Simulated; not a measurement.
**B2W: one candidate of a structure search**

Aim: relax a trial structure of B2W and see where it ends.

Computed with an electronic-structure code (DFT PBE, scalar-relativistic, plane waves, PAW, unless a step's input says otherwise).

### Step 1. Starting point

Symmetry: Pmmm, No. 47, orthorhombic system. The conventional cell has a = 3.466 Å, b = 4.639 Å, c = 4.658 Å, α = 90.00°, β = 90.00°, γ = 90.00°. B (site symmetry 2mm) is surrounded by 1 B at 1.24 Å and 2 W at 1.56 Å. Around B (site symmetry mm2) lie 2 W at 1.83 Å and 1 B at 1.95 Å. Around W (site symmetry m2m) lie 4 B at 1.56 to 1.83 Å.

As a file:

```cif
data_structure
_symmetry_space_group_name_H-M 'Pmmm'
_symmetry_Int_Tables_number 47
_cell_length_a 3.4663
_cell_length_b 4.6388
_cell_length_c 4.6582
_cell_angle_alpha 90.000
_cell_angle_beta 90.000
_cell_angle_gamma 90.000
_cell_volume 74.90
loop_
_atom_site_label
_atom_site_type_symbol
_atom_site_symmetry_multiplicity
_atom_site_Wyckoff_symbol
_atom_site_fract_x
_atom_site_fract_y
_atom_site_fract_z
_atom_site_occupancy
B1 B 2 i 0.82074 0.00000 0.00000 1
B2 B 2 t 0.50000 0.50000 0.29047 1
W1 W 2 o 0.50000 0.23450 0.00000 1
```

The cell is invented: random cell by space group and Wyckoff sites (Pmmm, No. 47). Lengths come from tabulated atomic sizes and are only a guess.

### Step 2. Probe: one point on a coarse mesh

Input file input.yaml:

```yaml
crystal:
  lattice:
    - [3.46625121, 0.0, 0.0]
    - [0.0, 4.63884455, 0.0]
    - [0.0, 0.0, 4.65823779]
  atoms:
    - { symbol: B, position: [0.82073665, 0.0, 0.0] }
    - { symbol: B, position: [0.17926335, 0.0, 0.0] }
    - { symbol: B, position: [0.5, 0.5, 0.2904676] }
    - { symbol: B, position: [0.5, 0.5, 0.7095324] }
    - { symbol: W, position: [0.5, 0.23449635, 0.0] }
    - { symbol: W, position: [0.5, 0.76550365, 0.0] }
basis:
  ecutwfc: 420
kpoints:
  mp_grid: { grid: [6, 4, 4] }
hamiltonian:
  xc: pbe
scf:
  occupations: { method: gaussian, width: 0.1 }
  lower_state_search: "off"
output:
  forces: true
  stress: true
  eigenvalues: true
```

The run is started by

```
$ dft run input.yaml --threads 1 --pin off --max-ram 2560MiB --backend cpu --events-out ev --progress --plain --runs-dir out
```

What it wrote, shortened:

```text
Warning: RAYON_NUM_THREADS=1 ignored (pool sized by the plan → 1); use --threads N
[...]
Pseudopotentials: kind: paw
Pseudopotential: B, paw, valence charge 3, recommended cutoff 420 eV (normal), B.paw
Pseudopotential: W, paw, valence charge 14, recommended cutoff 420 eV (normal), W.paw
Functional definition: PBE
[...]
Crystal: 6 atoms, lattice volume = 74.902 Å³
Basis set: ecut = 420 eV, 1459 PW (Γ), exchange–correlation on 48×64×64 points (8 copies of the dense FFT grid, shifted against one another)
Bands: 26, of which v1, the nominal top of the filled ones, is band 20 counted from 1 (19 counted from 0)
Symmetry: 8 space group operations
Space group: Pmmm (ITA 47), of the structure as read, at distance tolerance 4.2e-5 Å
[...]
Free energy (F): -21355.630303 eV
[...]
E sigma→0 (E₀):  -21355.623506 eV
Entropy (-TS):   -0.013595 eV (-2.266 meV/atom)
Fermi energy:    11.264291 eV
[...]
--- Forces (eV/Å), atoms counted from 1 ---
  atom   1  B     13.87557741    -0.00000000     0.00000000
  atom   2  B    -13.87557741     0.00000000     0.00000000
  atom   3  B     -0.00000000     0.00000000    13.25506992
  atom   4  B      0.00000000    -0.00000000   -13.25506992
  atom   5  W      0.00000000    30.28593216     0.00000000
  atom   6  W     -0.00000000   -30.28593216     0.00000000
[...]
--- Stress (GPa, compression-positive) ---
      197.008383       0.000000      -0.000000
        0.000000     258.696104       0.000000
       -0.000000       0.000000      56.411943
  P = ⅓ Tr σ = 170.7055 GPa (1707.055 kbar)
--- Band table (eV; the first three rows and the last of 36) ---
[... band rows left out ...]
[...]
```

Run time: 5.4 s. Hardware: 1 thread of Intel Xeon Platinum 8259CL at 2.50GHz (Skylake/Cascade Lake), shared host; peak memory 0.41 GiB.

The probe gives pressure 170.7 GPa, largest force 30.29 eV/Å, gap on this mesh none (metal). A cheap, loose relaxation comes first.

(Part 1 of 3 ends here.)
